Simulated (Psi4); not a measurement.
# SiHClF2 (SMILES F[SiH](F)Cl) at MP2/cc-pVDZ (density fitting, density fitting for correlation, sweep point 1)

Aim: the vertical electron affinity of SiHClF2 at MP2/cc-pVDZ (density fitting, density fitting for correlation, sweep point 1), from 2 runs. 

The results are computed with Psi4 1.11.

### Step 1. Starting point

The species is SiHClF2 (5 atoms), meant as a singlet with charge 0. SMILES: `F[SiH](F)Cl`. Geometry: relaxed at PBE0-D4/def2-TZVP.

Bond lengths: F1–Si2 1.577 Å, Si2–F3 1.577 Å, Si2–Cl4 2.018 Å, Si2–H5 1.465 Å. Angles: F1–Si2–F3 107.6°, F1–Si2–Cl4 109.0°, F3–Si2–Cl4 109.0°, F1–Si2–H5 109.8°, F3–Si2–H5 109.8°, Cl4–Si2–H5 111.5°.

### Step 2. The energy at MP2/cc-pVDZ (density fitting, density fitting for correlation, sweep point 1)

The input, calc.dat:

```
memory 1600 MB

molecule m {
  0 1
  F     -0.64175099    -1.17427581     2.68360007
  Si     0.18122474    -0.00037795     0.07143165
  F     -0.06330583     2.96082289     0.29574214
  Cl    -2.18735799    -1.23966034    -2.64845116
  H      2.80548740    -0.68597058    -0.48036838
  units bohr
  symmetry c1
}

set basis cc-pVDZ
set puream true
set scf_type df
set num_frozen_docc 12

energy('mp2')
print_variables()
```

Started as:

```console
$ psi4 -i calc.dat -o calc.out -n 1
```

calc.out:

```text
[...]
  Running in c1 symmetry.
[...]
  Nuclear repulsion =  230.926516300095159
[...]
  Multiplicity = 1
[...]
  Nalpha       = 25
  Nbeta        = 25
[...]
    Number of basis functions: 69
[...]
   @DF-RHF iter   1:  -948.00290136782098   -5.74855e-01   5.81020e-03 ADIIS/DIIS
[...]
   @DF-RHF iter  10:  -948.06786982088852   -5.91172e-12   6.97551e-09 DIIS
[...]
    Orbital Energies [Eh]
    ---------------------
    Doubly Occupied:
       1A   -104.853255     2A    -68.934023     3A    -26.324209
       4A    -26.324200     5A    -10.583116     6A     -8.050203
       7A     -8.047462     8A     -8.047458     9A     -6.270972
      10A     -4.379499    11A     -4.378678    12A     -4.376314
      13A     -1.640187    14A     -1.619173    15A     -1.133803
      16A     -0.819317    17A     -0.738800    18A     -0.723693
      19A     -0.715303    20A     -0.683334    21A     -0.664512
      22A     -0.617853    23A     -0.542477    24A     -0.500061
      25A     -0.493727
[...]
  @DF-RHF Final Energy:  -948.06786982088852
   => Energetics <=
    Nuclear Repulsion Energy =            230.9265163000951588
    One-Electron Energy =               -1775.0655145072830692
    Two-Electron Energy =                 596.0711283862992786
    Total Energy =                       -948.0678698208885180
[...]
 Multipole Moments:
 ------------------------------------------------------------------------------------
     Multipole            Electronic (a.u.)      Nuclear  (a.u.)        Total (a.u.)
 ------------------------------------------------------------------------------------
 L = 1.  Multiply by 2.5417464519 to convert [e a0] to [Debye]
 Dipole X            :         -1.5214123            2.0211936            0.4997813
 Dipole Y            :          0.5099562           -0.7283346           -0.2183784
 Dipole Z            :          0.5147578           -0.7717668           -0.2570091
 Magnitude           :                                                    0.6029296
[...]
```

It took 1.6 s on 1 thread of AMD EPYC 9B45 (Zen 5), shared host; peak memory 0.26 GiB.

### Step 3. The doublet anion at the same level

The input, clf2hsi.dat:

```
memory 1.6 GB

molecule {
  -1 2
  F     -0.64175099    -1.17427581     2.68360007
  Si     0.18122474    -0.00037795     0.07143165
  F     -0.06330583     2.96082289     0.29574214
  Cl    -2.18735799    -1.23966034    -2.64845116
  H      2.80548740    -0.68597058    -0.48036838
  units bohr
  symmetry c1
}

set {
  reference uhf
  puream true
  scf_type df
  num_frozen_docc 12
  maxiter 100
}

e = energy("mp2/cc-pVDZ")
```

Started as:

```console
$ psi4 clf2hsi.dat clf2hsi.out -n 1
```

clf2hsi.out:

```text
[...]
  Running in c1 symmetry.
[...]
  Nuclear repulsion =  230.926516300095159
[...]
  Multiplicity = 2
[...]
  Nalpha       = 26
  Nbeta        = 25
[...]
    Number of basis functions: 69
[...]
   @DF-UHF iter   1:  -947.84490770450338   -4.16862e-01   6.13845e-03 ADIIS/DIIS
[...]
   @DF-UHF iter  21:  -947.91462604082642   -1.72804e-11   5.06343e-09 DIIS
[...]
   @S^2 Observed:                7.601986033E-01
[...]
    Orbital Energies [Eh]
    ---------------------
    Alpha Occupied:
       1A   -104.624877     2A    -68.657386     3A    -26.079218
       4A    -26.079149     5A    -10.353868     6A     -7.820603
       7A     -7.819549     8A     -7.818783     9A     -5.994239
      10A     -4.105201    11A     -4.102514    12A     -4.100109
      13A     -1.405077    14A     -1.384720    15A     -0.905289
      16A     -0.584148    17A     -0.509937    18A     -0.490810
      19A     -0.479203    20A     -0.445829    21A     -0.431543
      22A     -0.389034    23A     -0.303918    24A     -0.288807
      25A     -0.264746    26A      0.134370
    Alpha Virtual:
[...]
  @DF-UHF Final Energy:  -947.91462604082642
   => Energetics <=
    Nuclear Repulsion Energy =            230.9265163000951588
    One-Electron Energy =               -1787.1051920588647590
    Two-Electron Energy =                 608.2640497179432941
    Total Energy =                       -947.9146260408264197
  UHF NO Occupations:
  HONO-2 :   24  A 1.9997348
  HONO-1 :   25  A 1.9956425
  HONO-0 :   26  A 1.0000000
  LUNO+0 :   27  A 0.0043575
  LUNO+1 :   28  A 0.0002652
[...]
 Multipole Moments:
 ------------------------------------------------------------------------------------
     Multipole            Electronic (a.u.)      Nuclear  (a.u.)        Total (a.u.)
 ------------------------------------------------------------------------------------
 L = 1.  Multiply by 2.5417464519 to convert [e a0] to [Debye]
 Dipole X            :         -2.5663463            2.0211936           -0.5451527
 Dipole Y            :          0.7872649           -0.7283346            0.0589303
 Dipole Z            :          0.7434006           -0.7717668           -0.0283662
 Magnitude           :                                                    0.5490618
[...]
```

It took 2 s on 1 thread of AMD EPYC 9B45 (Zen 5), shared host; peak memory 0.26 GiB.

### Step 4. What came out

Level: MP2/cc-pVDZ (density fitting, density fitting for correlation, sweep point 1), 12 core orbitals frozen.

```
                                                                 quantity          value
                                            singlet SiHClF2: total energy  -948.66706 Eh
                     singlet SiHClF2: HOMO energy (Hartree–Fock orbitals)      -13.43 eV
                     singlet SiHClF2: LUMO energy (Hartree–Fock orbitals)        4.64 eV
                   singlet SiHClF2: HOMO–LUMO gap (Hartree–Fock orbitals)       18.08 eV
            singlet SiHClF2: correlation energy (12 core orbitals frozen)     -599.2 mEh
                                              doublet anion: total energy  -948.52364 Eh
doublet anion: HOMO energy (Hartree–Fock orbitals) (highest over α and β)        3.66 eV
 doublet anion: LUMO energy (Hartree–Fock orbitals) (lowest over α and β)       10.47 eV
              doublet anion: correlation energy (12 core orbitals frozen)     -609.0 mEh
                         doublet anion: ⟨S²⟩ of the reference determinant          0.760
                        vertical electron affinity (to the doublet anion)      -3.903 eV
```

**Reading.** The anion lies 3.90 eV (90 kcal/mol) above the neutral: the electron isn't bound at this level, and such a value depends on the basis. Without diffuse functions anions come out too high. The HOMO (doublet anion) lies at positive energy, 3.66 eV: the electron is unbound at this level or held by a compact basis; values depend on the basis.
